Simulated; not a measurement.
# CH₉GePSi: two torsions

Aim: map the energy of CH₉GePSi, SMILES [SiH3][CH2][GeH2][PH2] over two coordinates, and find its wells, ridges and stiffness.

Method: RKS PBE-D4/def2-SVP; program: unnamed code.

**1. Starting geometry**

13 atoms, charge 0, spin multiplicity 1.

Atoms are counted from 1 here; the program's logs count them from 0.

Bond lengths: Si1–C2 1.892 Å, Si1–H5 1.506 Å, Si1–H6 1.507 Å, Si1–H7 1.506 Å, C2–Ge3 1.980 Å, C2–H8 1.111 Å, C2–H9 1.110 Å, Ge3–P4 2.349 Å, Ge3–H10 1.555 Å, Ge3–H11 1.555 Å, P4–H12 1.442 Å, P4–H13 1.443 Å. Angles: C2–Si1–H5 110.3°, C2–Si1–H6 111.4°, C2–Si1–H7 110.0°, H5–Si1–H6 108.4°, H5–Si1–H7 108.3°, H6–Si1–H7 108.4°, Si1–C2–Ge3 113.8°, Si1–C2–H8 109.7°, Si1–C2–H9 110.1°, Ge3–C2–H8 107.7°, Ge3–C2–H9 108.1°, H8–C2–H9 107.2°, C2–Ge3–P4 113.8°, C2–Ge3–H10 109.4°, C2–Ge3–H11 109.8°, P4–Ge3–H10 107.5°, P4–Ge3–H11 107.6°, H10–Ge3–H11 108.5° and more.

Geometry (Å):

```xyz
13
CH9GePSi
Si   -1.3170    1.5691   -0.8371
C    -0.5356    0.3531    0.3841
Ge    0.9238   -0.7343   -0.3947
P     1.9218   -2.2162    1.1309
H    -1.8991    0.8278   -2.0115
H    -2.4171    2.3693   -0.1884
H    -0.2740    2.5262   -1.3506
H    -0.1178    0.9082    1.2505
H    -1.3075   -0.3397    0.7803
H     2.0395    0.2058   -0.9314
H     0.3771   -1.5782   -1.5805
H     0.6478   -2.7094    1.5940
H     1.9787   -1.2163    2.1692
```

This geometry comes from a loose relaxation at PBE in a small basis, which is not shown.

**2. Relaxing the molecule**

input.yaml reads:

```yaml
crystal:
  periodic: [false, false, false]
  atoms:
    - { symbol: Si, position_ang: [-1.316996, 1.569064, -0.837051] }
    - { symbol: C, position_ang: [-0.535597, 0.3531, 0.384108] }
    - { symbol: Ge, position_ang: [0.923754, -0.734326, -0.394699] }
    - { symbol: P, position_ang: [1.921753, -2.216218, 1.13088] }
    - { symbol: H, position_ang: [-1.899053, 0.827784, -2.011515] }
    - { symbol: H, position_ang: [-2.417136, 2.369269, -0.188439] }
    - { symbol: H, position_ang: [-0.274021, 2.526206, -1.350628] }
    - { symbol: H, position_ang: [-0.117805, 0.908249, 1.250476] }
    - { symbol: H, position_ang: [-1.307531, -0.339683, 0.780262] }
    - { symbol: H, position_ang: [2.039498, 0.20576, -0.931412] }
    - { symbol: H, position_ang: [0.377091, -1.578152, -1.580489] }
    - { symbol: H, position_ang: [0.647849, -2.709423, 1.59396] }
    - { symbol: H, position_ang: [1.978694, -1.21633, 2.169246] }
basis:
  gaussian: { orbitals: def2-SVP }
hamiltonian:
  xc: pbe
  dispersion: d4
output:
  forces: true
relax:
  f_tol: 0.003
  max_steps: 120
```

Command:

```
dft run input.yaml --threads 1 --pin off --max-ram 2560MiB --backend cpu --events-out ev --progress --plain --runs-dir out
```

Log, shortened:

```text
Warning: RAYON_NUM_THREADS=1 ignored (pool sized by the plan → 1); use --threads N
[...]
Functional definition: PBE
[...]
1434 factors; their error is unknown
[...]
mean field -74836.08288585 eV, -2750.1753203361 hartree, gradient 7.0e-5 eV, S^2 0.000000; 0 other end points of the search recorded, 0 dependent functions left out
[...]
reference -74836.08292701 eV, -2750.1753218488 hartree; 38, 38 occupied and 89, 89 virtual orbitals, 1434 factors
relax step   1: F+E_penalty+E_count = -74836.39346627 eV  Δ(F+E_penalty+E_count) = +0.000e0 eV  max|allowed force component| = 2.367e-2 eV/Å  Δτ_max = 0.0000 Å  (27 SCF iters, accepted)
[...]
relax step   7: F+E_penalty+E_count = -74836.39375687 eV  Δ(F+E_penalty+E_count) = -1.736e-5 eV  max|allowed force component| = 4.872e-4 eV/Å  Δτ_max = 0.0058 Å  (22 SCF iters, accepted)
[...]
relax step   8: F+E_penalty+E_count = -74836.39376479 eV  Δ(F+E_penalty+E_count) = -7.924e-6 eV  max|allowed force component| = 1.427e-3 eV/Å  Δτ_max = 0.0079 Å  (22 SCF iters, accepted)
1434 factors; their error is unknown
[...]
mean field -74836.08331797 eV, -2750.1753362164 hartree, gradient 2.0e-5 eV, S^2 0.000000; 1 other end points of the search recorded, 0 dependent functions left out
[...]
reference -74836.08335914 eV, -2750.1753377292 hartree; 38, 38 occupied and 89, 89 virtual orbitals, 1434 factors
Total energy: -74836.39380596 eV, -2750.1867464393 hartree
Atom 0 at    -1.320231     1.568016    -0.837636 Å, force     0.000446    -0.000660     0.000182 eV/Å
Atom 1 at    -0.530321     0.353144     0.379713 Å, force     0.000625     0.000425    -0.000160 eV/Å
Atom 2 at     0.930022    -0.733663    -0.394691 Å, force    -0.000242     0.001074    -0.000173 eV/Å
Atom 3 at     1.906769    -2.230704     1.130020 Å, force    -0.001427     0.000549     0.000643 eV/Å
Atom 4 at    -1.903743     0.825537    -2.010293 Å, force    -0.000061    -0.000050    -0.000143 eV/Å
Atom 5 at    -2.422102     2.358607    -0.180182 Å, force     0.000072    -0.000121     0.000026 eV/Å
Atom 6 at    -0.286944     2.533457    -1.354460 Å, force    -0.000060     0.000154    -0.000166 eV/Å
Atom 7 at    -0.119215     0.909072     1.248512 Å, force    -0.000162    -0.000182     0.000124 eV/Å
Atom 8 at    -1.303785    -0.341499     0.769675 Å, force    -0.000097    -0.000065     0.000298 eV/Å
Atom 9 at     2.055197     0.201031    -0.920878 Å, force     0.000226     0.000365    -0.000117 eV/Å
Atom 10 at     0.384923    -1.567342    -1.588135 Å, force    -0.000157    -0.000460    -0.000214 eV/Å
Atom 11 at     0.624973    -2.684540     1.612387 Å, force     0.001202     0.000004     0.000282 eV/Å
Atom 12 at     2.004958    -1.225815     2.160666 Å, force    -0.000365    -0.001032    -0.000583 eV/Å
Dipole moment:    -0.150508     0.068135     0.194379 e Å
```

Run time: 2 min. Hardware: 1 thread of Intel Xeon at 2.50GHz (Skylake/Cascade Lake), shared host; peak memory 0.18 GiB.

Step by step: (the energy doesn't fall at every step)

```csv
step,energy from step 1 (eV),largest force component (eV/Å)
1,0.0000,0.0237
2,-0.0001,0.0131
3,-0.0002,0.0049
4,-0.0002,0.0061
5,-0.0003,0.0039
6,0.0016,0.1811
7,-0.0003,0.0005
8,-0.0003,0.0014
```

Distances of close pairs at the start and the end, largest changes first:

```csv
bond,before (Å),after (Å),change (Å)
C2–Ge3,1.980,1.978,-0.001
P4–H12,1.442,1.443,+0.000
Si1–C2,1.892,1.893,+0.000
Si1–H7,1.506,1.506,-0.000
Si1–H5,1.506,1.506,-0.000
C2–H8,1.111,1.110,-0.000
Ge3–H11,1.555,1.554,-0.000
P4–H13,1.443,1.443,+0.000
```

**3. Setting up the map**

The axes are (1) dihedral C2–Ge3–P4–H12: 8 values from −180 to 135 °, periodic; (2) dihedral Si1–C2–Ge3–P4: 8 values from −180 to 135 °, periodic.

Nothing else is relaxed (all other coordinates rigid). Energies count from the relaxed molecule at the same level. Points are written as (first, second).

Below, 3 of the grid's runs; all are launched alike.

**4. Point (−135°, 0°)**

input.yaml reads:

```yaml
crystal:
  periodic: [false, false, false]
  atoms:
    - { symbol: Si, position_ang: [-1.320231, 1.568016, -0.837636] }
    - { symbol: C, position_ang: [-0.530321, 0.353144, 0.379713] }
    - { symbol: Ge, position_ang: [0.930022, -0.733663, -0.394691] }
    - { symbol: P, position_ang: [1.356708, -0.27054, -2.658177] }
    - { symbol: H, position_ang: [-1.903743, 0.825537, -2.010293] }
    - { symbol: H, position_ang: [-2.422102, 2.358607, -0.180182] }
    - { symbol: H, position_ang: [-0.286944, 2.533457, -1.35446] }
    - { symbol: H, position_ang: [-0.119215, 0.909072, 1.248512] }
    - { symbol: H, position_ang: [-1.303785, -0.341499, 0.769675] }
    - { symbol: H, position_ang: [0.574446, -2.242878, -0.283414] }
    - { symbol: H, position_ang: [2.245622, -0.478915, 0.393191] }
    - { symbol: H, position_ang: [1.434528, -1.669666, -3.001741] }
    - { symbol: H, position_ang: [2.78084, -0.183366, -2.443885] }
basis:
  gaussian: { orbitals: def2-SVP }
hamiltonian:
  xc: pbe
  dispersion: d4
output:
  forces: true
```

Command:

```
dft run input.yaml --threads 1 --pin off --max-ram 2560MiB --backend cpu --events-out ev --progress --plain --runs-dir out
```

Log, shortened:

```text
Warning: RAYON_NUM_THREADS=1 ignored (pool sized by the plan → 1); use --threads N
[...]
[... 1 set-up line as earlier in the session ...]
[...]
1434 factors; their error is unknown
[...]
mean field -74835.97244969 eV, -2750.1712618821 hartree, gradient 6.0e-5 eV, S^2 0.000000; 0 other end points of the search recorded, 0 dependent functions left out
[...]
reference -74835.97249113 eV, -2750.1712634049 hartree; 38, 38 occupied and 89, 89 virtual orbitals, 1434 factors
Total energy: -74836.30207425 eV, -2750.1833753611 hartree
Atom 0 at    -1.320231     1.568016    -0.837636 Å, force    -0.005511     0.018843    -0.049947 eV/Å
Atom 1 at    -0.530321     0.353144     0.379713 Å, force    -0.056773     0.063964    -0.022517 eV/Å
Atom 2 at     0.930022    -0.733663    -0.394691 Å, force     0.185983    -0.226719     0.142313 eV/Å
Atom 3 at     1.356708    -0.270540    -2.658177 Å, force     0.024210     0.056532    -0.203783 eV/Å
Atom 4 at    -1.903743     0.825537    -2.010293 Å, force    -0.005205     0.005928     0.015531 eV/Å
Atom 5 at    -2.422102     2.358607    -0.180182 Å, force     0.002489    -0.009874     0.022948 eV/Å
Atom 6 at    -0.286944     2.533457    -1.354460 Å, force    -0.009228    -0.000519     0.011860 eV/Å
Atom 7 at    -0.119215     0.909072     1.248512 Å, force    -0.012755    -0.008359    -0.028616 eV/Å
Atom 8 at    -1.303785    -0.341499     0.769675 Å, force     0.015585     0.022502    -0.017356 eV/Å
Atom 9 at     0.574446    -2.242878    -0.283414 Å, force    -0.036598     0.003673     0.053332 eV/Å
Atom 10 at     2.245622    -0.478915     0.393191 Å, force    -0.026834     0.010407     0.061763 eV/Å
Atom 11 at     1.434528    -1.669666    -3.001741 Å, force    -0.014144     0.055352     0.018608 eV/Å
Atom 12 at     2.780840    -0.183366    -2.443885 Å, force    -0.061219     0.008270    -0.004136 eV/Å
Dipole moment:     0.053726    -0.134156     0.226603 e Å
```

Wall time 12 s (1 thread of Intel Xeon at 2.50GHz (Skylake/Cascade Lake), shared host); peak memory 0.18 GiB.

On the map this point reads 8.9 kJ/mol.

**5. Grid point (90°, 90°)**

input.yaml reads:

```yaml
crystal:
  periodic: [false, false, false]
  atoms:
    - { symbol: Si, position_ang: [-1.320231, 1.568016, -0.837636] }
    - { symbol: C, position_ang: [-0.530321, 0.353144, 0.379713] }
    - { symbol: Ge, position_ang: [0.930022, -0.733663, -0.394691] }
    - { symbol: P, position_ang: [3.053621, 0.250162, -0.188963] }
    - { symbol: H, position_ang: [-1.903743, 0.825537, -2.010293] }
    - { symbol: H, position_ang: [-2.422102, 2.358607, -0.180182] }
    - { symbol: H, position_ang: [-0.286944, 2.533457, -1.35446] }
    - { symbol: H, position_ang: [-0.119215, 0.909072, 1.248512] }
    - { symbol: H, position_ang: [-1.303785, -0.341499, 0.769675] }
    - { symbol: H, position_ang: [0.664232, -0.963986, -1.908908] }
    - { symbol: H, position_ang: [0.98283, -2.1175, 0.311473] }
    - { symbol: H, position_ang: [3.298651, -0.379723, 1.085734] }
    - { symbol: H, position_ang: [2.520072, 1.437289, 0.433715] }
basis:
  gaussian: { orbitals: def2-SVP }
hamiltonian:
  xc: pbe
  dispersion: d4
output:
  forces: true
```

Command:

```
dft run input.yaml --threads 1 --pin off --max-ram 2560MiB --backend cpu --events-out ev --progress --plain --runs-dir out
```

Log, shortened:

```text
Warning: RAYON_NUM_THREADS=1 ignored (pool sized by the plan → 1); use --threads N
[...]
[... 1 set-up line as earlier in the session ...]
[...]
1434 factors; their error is unknown
[...]
mean field -74836.01262333 eV, -2750.1727382361 hartree, gradient 1.6e-5 eV, S^2 0.000000; 0 other end points of the search recorded, 0 dependent functions left out
[...]
reference -74836.01266437 eV, -2750.1727397444 hartree; 38, 38 occupied and 89, 89 virtual orbitals, 1434 factors
Total energy: -74836.33073993 eV, -2750.1844288056 hartree
Atom 0 at    -1.320231     1.568016    -0.837636 Å, force    -0.007204    -0.022449     0.015821 eV/Å
Atom 1 at    -0.530321     0.353144     0.379713 Å, force    -0.011928     0.085471     0.029532 eV/Å
Atom 2 at     0.930022    -0.733663    -0.394691 Å, force     0.010020    -0.119106    -0.023449 eV/Å
Atom 3 at     3.053621     0.250162    -0.188963 Å, force     0.044345     0.062978     0.030661 eV/Å
Atom 4 at    -1.903743     0.825537    -2.010293 Å, force     0.007324     0.001410     0.008322 eV/Å
Atom 5 at    -2.422102     2.358607    -0.180182 Å, force     0.012772     0.005045     0.002172 eV/Å
Atom 6 at    -0.286944     2.533457    -1.354460 Å, force     0.016890     0.002129    -0.004180 eV/Å
Atom 7 at    -0.119215     0.909072     1.248512 Å, force    -0.023135    -0.020152     0.008641 eV/Å
Atom 8 at    -1.303785    -0.341499     0.769675 Å, force    -0.010461     0.002577    -0.015062 eV/Å
Atom 9 at     0.664232    -0.963986    -1.908908 Å, force    -0.029957    -0.012188    -0.003094 eV/Å
Atom 10 at     0.982830    -2.117500     0.311473 Å, force    -0.012773    -0.039197    -0.028297 eV/Å
Atom 11 at     3.298651    -0.379723     1.085734 Å, force    -0.031254     0.039577    -0.005223 eV/Å
Atom 12 at     2.520072     1.437289     0.433715 Å, force     0.035362     0.013906    -0.015845 eV/Å
Dipole moment:    -0.145256    -0.032717     0.278542 e Å
```

Wall time 12 s (1 thread of Intel Xeon at 2.50GHz (Skylake/Cascade Lake), shared host); peak memory 0.18 GiB.

That is 6.1 kJ/mol from the zero.

**6. Grid point (45°, −180°)**

input.yaml reads:

```yaml
crystal:
  periodic: [false, false, false]
  atoms:
    - { symbol: Si, position_ang: [-1.320231, 1.568016, -0.837636] }
    - { symbol: C, position_ang: [-0.530321, 0.353144, 0.379713] }
    - { symbol: Ge, position_ang: [0.930022, -0.733663, -0.394691] }
    - { symbol: P, position_ang: [1.900919, -2.236888, 1.12767] }
    - { symbol: H, position_ang: [-1.903743, 0.825537, -2.010293] }
    - { symbol: H, position_ang: [-2.422102, 2.358607, -0.180182] }
    - { symbol: H, position_ang: [-0.286944, 2.533457, -1.35446] }
    - { symbol: H, position_ang: [-0.119215, 0.909072, 1.248512] }
    - { symbol: H, position_ang: [-1.303785, -0.341499, 0.769675] }
    - { symbol: H, position_ang: [2.057881, 0.200807, -0.915502] }
    - { symbol: H, position_ang: [0.386283, -1.562842, -1.591885] }
    - { symbol: H, position_ang: [0.617824, -2.669277, 1.62602] }
    - { symbol: H, position_ang: [2.024809, -1.228157, 2.151771] }
basis:
  gaussian: { orbitals: def2-SVP }
hamiltonian:
  xc: pbe
  dispersion: d4
output:
  forces: true
```

Command:

```
dft run input.yaml --threads 1 --pin off --max-ram 2560MiB --backend cpu --events-out ev --progress --plain --runs-dir out
```

Log, shortened:

```text
Warning: RAYON_NUM_THREADS=1 ignored (pool sized by the plan → 1); use --threads N
[...]
[... 1 set-up line as earlier in the session ...]
[...]
1434 factors; their error is unknown
[...]
mean field -74836.08327055 eV, -2750.1753344737 hartree, gradient 7.0e-5 eV, S^2 0.000000; 0 other end points of the search recorded, 0 dependent functions left out
[...]
reference -74836.08331172 eV, -2750.1753359864 hartree; 38, 38 occupied and 89, 89 virtual orbitals, 1434 factors
Total energy: -74836.39375816 eV, -2750.1867446829 hartree
Atom 0 at    -1.320231     1.568016    -0.837636 Å, force     0.000351    -0.000775     0.000123 eV/Å
Atom 1 at    -0.530321     0.353144     0.379713 Å, force     0.001366     0.001180     0.000155 eV/Å
Atom 2 at     0.930022    -0.733663    -0.394691 Å, force    -0.000004     0.001354    -0.000190 eV/Å
Atom 3 at     1.900919    -2.236888     1.127670 Å, force    -0.000065     0.001862     0.001252 eV/Å
Atom 4 at    -1.903743     0.825537    -2.010293 Å, force    -0.000038     0.000001    -0.000069 eV/Å
Atom 5 at    -2.422102     2.358607    -0.180182 Å, force     0.000119    -0.000056     0.000057 eV/Å
Atom 6 at    -0.286944     2.533457    -1.354460 Å, force     0.000007     0.000202    -0.000197 eV/Å
Atom 7 at    -0.119215     0.909072     1.248512 Å, force    -0.000288    -0.000508     0.000318 eV/Å
Atom 8 at    -1.303785    -0.341499     0.769675 Å, force    -0.000309    -0.000107    -0.000046 eV/Å
Atom 9 at     2.057881     0.200807    -0.915502 Å, force     0.000677    -0.000507    -0.000833 eV/Å
Atom 10 at     0.386283    -1.562842    -1.591885 Å, force    -0.001287    -0.000220     0.000198 eV/Å
Atom 11 at     0.617824    -2.669277     1.626020 Å, force     0.001622    -0.001651    -0.000142 eV/Å
Atom 12 at     2.024809    -1.228157     2.151771 Å, force    -0.002151    -0.000775    -0.000626 eV/Å
Dipole moment:    -0.148658     0.070074     0.195103 e Å
```

Wall time 13 s (1 thread of Intel Xeon at 2.50GHz (Skylake/Cascade Lake), shared host); peak memory 0.18 GiB.

Energy on the map's scale: 0.0 kJ/mol.

**7. All points together**

64 points were computed. Energies in kJ/mol, from the relaxed molecule at the same level:

| dihedral Si1–C2–Ge3–P4 (°) ↓, dihedral C2–Ge3–P4–H12 (°) → | −180 | −135 | −90 | −45 | 0 | 45 | 90 | 135 |
| --- | --- | --- | --- | --- | --- | --- | --- | --- |
| 135 | 5.9 | 9.1 | 6.3 | 7.5 | 7.6 | 3.0 | 7.8 | 8.0 |
| 90 | 5.2 | 7.9 | 4.9 | 5.8 | 5.9 | 1.3 | 6.1 | 7.1 |
| 45 | 3.5 | 6.9 | 2.8 | 6.0 | 6.2 | 0.9 | 6.4 | 4.4 |
| 0 | 5.8 | 8.9 | 5.9 | 9.4 | 12.2 | 5.4 | 11.8 | 9.8 |
| −45 | 2.6 | 6.8 | 3.7 | 4.2 | 6.6 | 1.2 | 5.7 | 6.4 |
| −90 | 4.7 | 7.9 | 5.4 | 6.9 | 6.4 | 1.3 | 5.6 | 5.9 |
| −135 | 6.2 | 9.2 | 6.1 | 7.8 | 8.1 | 3.0 | 7.3 | 7.8 |
| −180 | 3.4 | 6.6 | 3.5 | 4.7 | 4.6 | 0.0 | 4.3 | 4.9 |

On the same grid, dipole moment (D):

| dihedral Si1–C2–Ge3–P4 (°) ↓, dihedral C2–Ge3–P4–H12 (°) → | −180 | −135 | −90 | −45 | 0 | 45 | 90 | 135 |
| --- | --- | --- | --- | --- | --- | --- | --- | --- |
| 135 | 0.96 | 0.55 | 0.14 | 0.55 | 0.96 | 1.23 | 1.38 | 1.27 |
| 90 | 1.27 | 0.96 | 0.65 | 0.68 | 0.97 | 1.29 | 1.52 | 1.49 |
| 45 | 1.39 | 1.21 | 1.06 | 1.08 | 1.22 | 1.34 | 1.57 | 1.54 |
| 0 | 1.30 | 1.29 | 1.30 | 1.40 | 1.40 | 1.35 | 1.40 | 1.40 |
| −45 | 1.06 | 1.20 | 1.38 | 1.53 | 1.57 | 1.35 | 1.22 | 1.08 |
| −90 | 0.64 | 0.94 | 1.26 | 1.48 | 1.52 | 1.31 | 0.99 | 0.70 |
| −135 | 0.14 | 0.52 | 0.94 | 1.25 | 1.38 | 1.24 | 0.98 | 0.57 |
| −180 | 0.50 | 0.09 | 0.47 | 0.89 | 1.17 | 1.23 | 1.18 | 0.91 |

The largest force on an atom (eV/Å) at each point:

| dihedral Si1–C2–Ge3–P4 (°) ↓, dihedral C2–Ge3–P4–H12 (°) → | −180 | −135 | −90 | −45 | 0 | 45 | 90 | 135 |
| --- | --- | --- | --- | --- | --- | --- | --- | --- |
| 135 | 0.29 | 0.28 | 0.28 | 0.24 | 0.15 | 0.11 | 0.14 | 0.26 |
| 90 | 0.27 | 0.26 | 0.26 | 0.23 | 0.12 | 0.09 | 0.12 | 0.24 |
| 45 | 0.28 | 0.28 | 0.28 | 0.26 | 0.15 | 0.08 | 0.13 | 0.24 |
| 0 | 0.33 | 0.33 | 0.33 | 0.29 | 0.20 | 0.16 | 0.19 | 0.29 |
| −45 | 0.28 | 0.28 | 0.28 | 0.25 | 0.14 | 0.08 | 0.14 | 0.25 |
| −90 | 0.26 | 0.26 | 0.27 | 0.24 | 0.13 | 0.09 | 0.11 | 0.23 |
| −135 | 0.28 | 0.28 | 0.29 | 0.26 | 0.15 | 0.11 | 0.14 | 0.24 |
| −180 | 0.24 | 0.24 | 0.24 | 0.21 | 0.11 | 0.00 | 0.11 | 0.21 |

**8. Summary of results**

| quantity | value |
| --- | --- |
| lowest point | (45°, −180°), 0.0 kJ/mol |
| highest computed point | (0°, 0°), 12.2 kJ/mol above the lowest |
| dipole moment (D) | 0.09 at (−135°, −180°) to 1.57 at (0°, −45°); 1.23 at the lowest point |
| largest force on an atom (eV/Å) | 0.00 at (45°, −180°) to 0.33 at (−90°, 0°); 0.00 at the lowest point |
| time for the whole task | 17 min on 1 thread, shared host |

The lowest computed point is at (45°, −180°), 0.0 kJ/mol from the relaxed molecule at the same level. The highest computed point, (0°, 0°), lies 12.2 kJ/mol above the lowest.
